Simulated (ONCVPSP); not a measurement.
# An ONCV potential for P, from input to tests

Aim: build the potential from the settings below, then test how well it stands in for the atom: other configurations, scattering, ghost states and the plane-wave cutoff that it needs.

The numbers are computed with ONCVPSP 4.0.1 (PBE, scalar-relativistic, spin-unpolarised reference atom).

**1. Settings**

Typed settings, in words:

| Property | Result |
| --- | --- |
| element | phosphorus (P, Z = 15) |
| type | optimised norm-conserving Vanderbilt (ONCV) |
| frozen core | [Ne] |
| valence charge | 5 |
| reference configuration | 3s2 3p2 (charge +1) |
| partial waves | 3s: rc 1.25 bohr, ncon 4, nbas 7, qcut 4.8 1/bohr, local; 3p: rc 1.30 bohr, ncon 4, nbas 8, qcut 7.3 1/bohr, 1 projector; d scattering state at 0.44 Ha: rc 1.35 bohr, ncon 4, nbas 7, qcut 8.2 1/bohr, 3 projectors, debl 3.3 Ha |
| local potential | the s channel |
| core correction | Teter function, fcfact 4.75, rcfact 1.45 |

**2. Generating the potential**

Input file P.dat:

```
# ATOM AND REFERENCE CONFIGURATION
# atsym  z   nc   nv     iexc    psfile
  P 15.00    3    2        4      upf
#
#   n    l    f
    1    0    2.00
    2    0    2.00
    2    1    6.00
    3    0    2.00
    3    1    2.00
#
# PSEUDOPOTENTIAL AND OPTIMIZATION
# lmax
    2
#
#   l,   rc,      ep,       ncon, nbas, qcut
    0    1.25    0.00    4    7    4.80
    1    1.30    0.00    4    8    7.30
    2    1.35    0.44    4    7    8.20
#
# LOCAL POTENTIAL
# lloc, lpopt,  rc(5),   dvloc0
    0    5    1.25    0.00
#
# VANDERBILT-KLEINMAN-BYLANDER PROJECTORs
# l, nproj, debl
    0    0    0.40
    1    1    2.50
    2    3    3.30
#
# MODEL CORE CHARGE
# icmod, fcfact, rcfact
    3    4.75    1.45
#
# LOG DERIVATIVE ANALYSIS
# epsh1, epsh2, depsh
   -2.00    5.00    0.02
#
# OUTPUT GRID
# rlmax, drl
    6.00    0.01
#
# TEST CONFIGURATIONS
# ncnf
    4
# nvcnf
#   n    l    f
    2
    3    0    2.00
    3    1    3.00
#
    2
    3    0    2.00
    3    1    1.00
#
    2
    3    0    2.00
    3    1    0.00
#
    2
    3    0    1.00
    3    1    0.00
#
```

The run is started by

```bash
$ oncvpsp.x < P.dat > P.out
```

The output, P.out (without the consistency checks and plot data):

```text
ONCVPSP  (Optimized Norm-Conservinng Vanderbilt PSeudopotential)
scalar-relativistic version 4.0.1

#   n    l    f        energy (Ha)
    1    0    2.00    -7.6990549E+01
    2    0    2.00    -6.7848534E+00
    2    1    6.00    -4.9665882E+00
    3    0    2.00    -8.5579034E-01
    3    1    2.00    -5.2239719E-01

Reference configufation results
  iterations    24
  all-electron total energy (Ha)   -3.41544589D+02

Begin loop to  construct optimized pseudo wave functions
and semi-local pseudopoentials for all angular momenta

Calculating optimized projector #   1

 for l=   0

    Fraction of norm inside rc  0.189441
    Optimizing pswf for qcut=   4.81 a_B^-1,  ecut=  11.59 Ha
    Residual kinetic energy error=  2.35D-03 Ha

    Energy error per electron        Cutoff
         Ha          eV             Ha
         0.01000     0.27211        6.85
         0.00100     0.02721       50.89
         0.00010     0.00272       77.13
         0.00001     0.00027      110.46

Calculating optimized projector #   1

 for l=   1

    Fraction of norm inside rc  0.145358
    Optimizing pswf for qcut=   7.31 a_B^-1,  ecut=  26.72 Ha
    Residual kinetic energy error=  3.59D-04 Ha

    Energy error per electron        Cutoff
         Ha          eV             Ha
         0.01000     0.27211        3.53
         0.00100     0.02721       21.48
         0.00010     0.00272       78.72
         0.00001     0.00027      123.50

   Wellstate for l =  2  n =  4
     eigenvalue =   0.4400
     asymptotic potential =   0.9400
     half-point radius =  5.1532

   Wellstate for l =  2  n =  5
     eigenvalue =   3.7400
     asymptotic potential =   4.2400
     half-point radius =  2.7275

   Wellstate for l =  2  n =  6
     eigenvalue =   7.0400
     asymptotic potential =   7.5400
     half-point radius =  2.6315

Calculating optimized projector #   1

 for l=   2

    Fraction of norm inside rc  0.098881
    Optimizing pswf for qcut=   8.20 a_B^-1,  ecut=  33.59 Ha
    Residual kinetic energy error=  7.18D-05 Ha

    Energy error per electron        Cutoff
         Ha          eV             Ha
         0.01000     0.27211       15.76
         0.00100     0.02721       24.99
         0.00010     0.00272       32.47
         0.00001     0.00027       81.37

Calculating optimized projector #   2

 for l=   2

    Fraction of norm inside rc  0.110963
    Optimizing pswf for qcut=   8.20 a_B^-1,  ecut=  33.59 Ha
    Residual kinetic energy error=  1.82D-03 Ha

    Energy error per electron        Cutoff
         Ha          eV             Ha
         0.01000     0.27211       27.14
         0.00100     0.02721       35.87
         0.00010     0.00272       89.19
         0.00001     0.00027      117.87

Calculating optimized projector #   3

 for l=   2

    Fraction of norm inside rc  0.078377
    Optimizing pswf for qcut=   8.20 a_B^-1,  ecut=  33.59 Ha
    Residual kinetic energy error=  8.74D-03 Ha

    Energy error per electron        Cutoff
         Ha          eV             Ha
         0.01000     0.27211       32.93
         0.00100     0.02721       41.81
         0.00010     0.00272       74.32
         0.00001     0.00027      155.81

Construct Vanderbilt / Kleinmman-Bylander projectors

B matrix Hermiticity error, ll=   2
   1   2    8.6557E-05
   1   3   -7.8151E-05
   2   3    1.2631E-04

  Orthonormal projector coefficients -1.7223E+01 -7.8213E+00 -3.2293E+00

Model core correction analysis
  based on d2Exc/dn_idn_j

d2excae - all-electron derivatives

   -4.153456D-02   -3.565361D-02
   -3.565367D-02   -3.427061D-02

d2excps - pseudofunction derivatives with no core correction

   -4.436423D-02   -3.748519D-02
   -3.748751D-02   -3.533276D-02

rms 2nd derivative error    1.990784E-03

rmatch, rhocmatch    1.0534    1.0981

Teter function model core charge with specified parameters

d2excps - pseudofunction derivatives with core correction

   -3.941640D-02   -3.442198D-02
   -3.442294D-02   -3.351898D-02

rms 2nd derivative error    1.421543E-03

Pseudoatom total energy   -6.097274

Diagnostic tests using Vanderbilt-Kleinman-Bylander pseudopotentials
  1 or more projectors used as specified by nproj input data

   l    rcore       rmatch      e in        delta e   norm test  slope test

   0   1.2529184   1.2909597  -0.8557903  -0.0000001   1.0000048   0.9999991

   1   1.3064977   1.3461658  -0.5223972   0.0000068   1.0000138   1.0000065

   2   1.3542428   1.3953606   0.4400000   0.0000169   1.0001001   1.0001001
   2   1.3542428   1.3953606   3.7400000   0.0000010   1.0001963   1.0001963
   2   1.3542428   1.3953606   7.0400000   0.0002437   1.0002940   1.0002940

 Testing for bound ghosts
   n   l    E NL Schr. Eq   E Basis Diag.   E Cutoff

   2   1       -0.522390       -0.469775    128.64

   3   2       -0.142365        0.021814    186.93

 Testing for highly-localized positive-energy ghosts
       l    <radius>/rc     E Basis Diag.   E Cutoff

Test configuration 0

   n   l     f        eae           eps        diff
   1   0  2.0000  -76.99054902
   2   0  2.0000   -6.78485345
   2   1  6.0000   -4.96658816
   3   0  2.0000   -0.85579034   -0.85579048   -1.43D-07
   3   1  2.0000   -0.52239719   -0.52239036    6.83D-06

    Total energies and differences
      AE_ref= -3.41544589D+02  AE_tst= -3.41544589D+02  dif=  0.00D+00
      PS_ref= -6.09727415D+00  PS_tst= -6.09727415D+00  dif= -1.78D-15
      PSP excitation error=  1.78D-15

Test configuration 1

   n   l     f        eae           eps        diff
   1   0  2.0000  -76.59189075
   2   0  2.0000   -6.39406272
   2   1  6.0000   -4.57504848
   3   0  2.0000   -0.51336413   -0.51363648   -2.72D-04
   3   1  3.0000   -0.20237180   -0.20262492   -2.53D-04

    Total energies and differences
      AE_ref= -3.41544589D+02  AE_tst= -3.41902143D+02  dif= -3.58D-01
      PS_ref= -6.09727415D+00  PS_tst= -6.45500983D+00  dif= -3.58D-01
      PSP excitation error=  1.82D-04

Test configuration 2

   n   l     f        eae           eps        diff
   1   0  2.0000  -77.48150135
   2   0  2.0000   -7.25895834
   2   1  6.0000   -5.44219278
   3   0  2.0000   -1.24787342   -1.24739268    4.81D-04
   3   1  1.0000   -0.89209700   -0.89154564    5.51D-04

    Total energies and differences
      AE_ref= -3.41544589D+02  AE_tst= -3.40840950D+02  dif=  7.04D-01
      PS_ref= -6.09727415D+00  PS_tst= -5.39387461D+00  dif=  7.03D-01
      PSP excitation error=  2.40D-04

Test configuration 3

   n   l     f        eae           eps        diff
   1   0  2.0000  -78.05541584
   2   0  2.0000   -7.80532563
   2   1  6.0000   -5.99094681
   3   0  2.0000   -1.67625132   -1.67599459    2.57D-04

    Total energies and differences
      AE_ref= -3.41544589D+02  AE_tst= -3.39748055D+02  dif=  1.80D+00
      PS_ref= -6.09727415D+00  PS_tst= -4.30152401D+00  dif=  1.80D+00
      PSP excitation error=  7.84D-04

Test configuration 4

   n   l     f        eae           eps        diff
   1   0  2.0000  -78.74429114
   2   0  2.0000   -8.45633806
   2   1  6.0000   -6.64442779
   3   0  1.0000   -2.14852655   -2.14982489   -1.30D-03

    Total energies and differences
      AE_ref= -3.41544589D+02  AE_tst= -3.37836883D+02  dif=  3.71D+00
      PS_ref= -6.09727415D+00  PS_tst= -2.38976447D+00  dif=  3.71D+00
      PSP excitation error=  1.96D-04
```

It took 2.6 s on 1 thread of AMD EPYC 9R45, shared host.

All-electron and pseudo partial waves u(r) = r·R(r), from the program's wave files:

```csv
r (bohr),3p AE,3p PS
0.068,-0.0843,0.0037
0.135,-0.2068,0.0147
0.202,-0.2920,0.0327
0.270,-0.3271,0.0573
0.338,-0.3166,0.0869
0.405,-0.2729,0.1190
0.473,-0.2059,0.1533
0.540,-0.1263,0.1881
0.608,-0.0389,0.2248
0.675,0.0490,0.2625
0.742,0.1353,0.3012
0.810,0.2189,0.3407
0.878,0.2969,0.3799
0.945,0.3673,0.4185
1.013,0.4319,0.4586
1.080,0.4887,0.4998
1.148,0.5396,0.5426
1.215,0.5831,0.5835
1.283,0.6208,0.6208
1.350,0.6517,0.6517
1.418,0.6772,0.6772
1.485,0.6968,0.6967
1.553,0.7115,0.7115
1.620,0.7212,0.7212
1.688,0.7269,0.7269
1.755,0.7286,0.7286
```

Densities times 4π (e/bohr³); a dash where the program caps the true core:

```
r (bohr)  pseudo valence  true core  model core
   0.068          0.1627          –       5.183
   0.202          0.2082          –       4.935
   0.338          0.3187          –       4.465
   0.473          0.4795          –       3.841
   0.608          0.6564          –       3.136
   0.742          0.8085          –       2.429
   0.878            0.93      3.868       1.769
   1.013           1.045      1.469       1.214
   1.148           1.146      0.558      0.7787
   1.283            1.17      0.213      0.4638
   1.418           1.098    0.08196       0.254
   1.553          0.9715    0.03161      0.1258
   1.688          0.8247    0.01226     0.05508
```

**3. The configuration tests of the same run**

Energies count from the reference configuration 3s2 3p2; the error is all-electron less pseudo.

| valence configuration | charge | ΔE all-electron (eV) | error AE − PS (meV) |
| --- | --- | --- | --- |
| 3s2 3p3 | 0 | -9.730 | +5.0 |
| 3s2 3p1 | +2 | 19.147 | +6.5 |
| 3s2 3p0 | +3 | 48.886 | +21 |
| 3s1 3p0 | +4 | 100.892 | +5.3 |

**4. Does it scatter like the atom?**

Taken from the files of the generation run. The phase is arctan(r·R′/R) of the radial function R, unwrapped, with energies in Ha. A pole is an energy at which the radial function vanishes at the test radius. The pseudo phase is shifted by a multiple of π to meet the all-electron one at the reference energy. Levels narrower than the energy grid can be missing from the poles. The last column is the largest difference on the grid between −0.5 and +0.5 Ha.

```tsv
channel	radius (bohr)	reference (Ha)	poles AE	poles PS	window around the reference with phases within 0.05 rad (Ha)	largest difference near zero (rad)
s	1.27	-0.86	none	3.67	below 1.8	0.025
p	1.32	-0.52	4.69	3.25	below 1.1	0.027
d	1.37	0.44	3.47	3.47	the whole range	0.000
```

Phases (rad) along the scan:

| E (Ha) | p AE | p PS | s AE | s PS |
| --- | --- | --- | --- | --- |
| -1.98 | 0.871 | 0.836 | 0.625 | 0.603 |
| -1.62 | 0.736 | 0.708 | 0.423 | 0.410 |
| -1.26 | 0.547 | 0.529 | 0.163 | 0.158 |
| -0.90 | 0.286 | 0.280 | -0.140 | -0.140 |
| -0.54 | -0.044 | -0.044 | -0.439 | -0.442 |
| -0.18 | -0.391 | -0.396 | -0.690 | -0.701 |
| 0.18 | -0.685 | -0.704 | -0.882 | -0.903 |
| 0.54 | -0.903 | -0.937 | -1.025 | -1.054 |
| 0.90 | -1.059 | -1.104 | -1.132 | -1.167 |
| 1.26 | -1.172 | -1.225 | -1.214 | -1.255 |
| 1.62 | -1.256 | -1.317 | -1.277 | -1.324 |
| 1.98 | -1.321 | -1.390 | -1.329 | -1.381 |
| 2.34 | -1.373 | -1.450 | -1.371 | -1.430 |
| 2.70 | -1.416 | -1.501 | -1.407 | -1.472 |
| 3.06 | -1.452 | -1.548 | -1.438 | -1.510 |
| 3.42 | -1.483 | -1.591 | -1.464 | -1.546 |
| 3.78 | -1.511 | -1.635 | -1.488 | -1.581 |
| 4.14 | -1.536 | -1.680 | -1.510 | -1.616 |
| 4.50 | -1.559 | -1.730 | -1.529 | -1.653 |
| 4.86 | -1.581 | -1.787 | -1.548 | -1.693 |

**5. Plane-wave cutoff and ghosts**

From the same output: the cutoffs (Ha) at which the residual kinetic energy of the hardest occupied pseudo-wave falls to 1 and 0.1 mHa per electron are 51 Ha and 79 Ha.

The program's own ghost test: no bound ghost flagged; no localised positive-energy state flagged.

Cutoff (Ha) at which the first wave of each channel reaches a given error (Ha per electron):

| error | s | p | d |
| --- | --- | --- | --- |
| 1.0e-02 | 6.8 | 3.5 | 15.8 |
| 3.2e-03 | 9.4 | 12.8 | 20.7 |
| 1.0e-03 | 50.9 | 21.5 | 25.0 |
| 3.2e-04 | 69.0 | 27.8 | 28.9 |
| 1.0e-04 | 77.1 | 78.7 | 32.5 |
| 3.2e-05 | 84.2 | 112.8 | 48.3 |
| 1.0e-05 | 110.5 | 123.5 | 81.4 |

**6. Outcome**

| quantity | value |
| --- | --- |
| cutoffs for 1 and 0.1 mHa per electron, occupied waves | 51 Ha and 79 Ha |
| bound ghosts | none found |
| GHOST(+) flags | none at low energy |
| largest test error (AE − PS) | +21 meV, for 3s2 3p0 |
| largest phase difference near zero energy, channels read | 0.027 rad |
| rms error of d²Exc/dn², without and with the model core | 1.99 and 1.42 mHa |

The worst unpolarised test, 3s2 3p0, is off by 21 meV on 48.9 eV; by total energies transferability rates as good. The potential is hard: the looser tolerance needs 51 Ha. At the looser tolerance the 3s wave is the slowest; 3p needs 21 Ha. No bound ghost shows below the valence levels. Near zero energy the phases of the channels with partial waves agree within 0.027 rad.
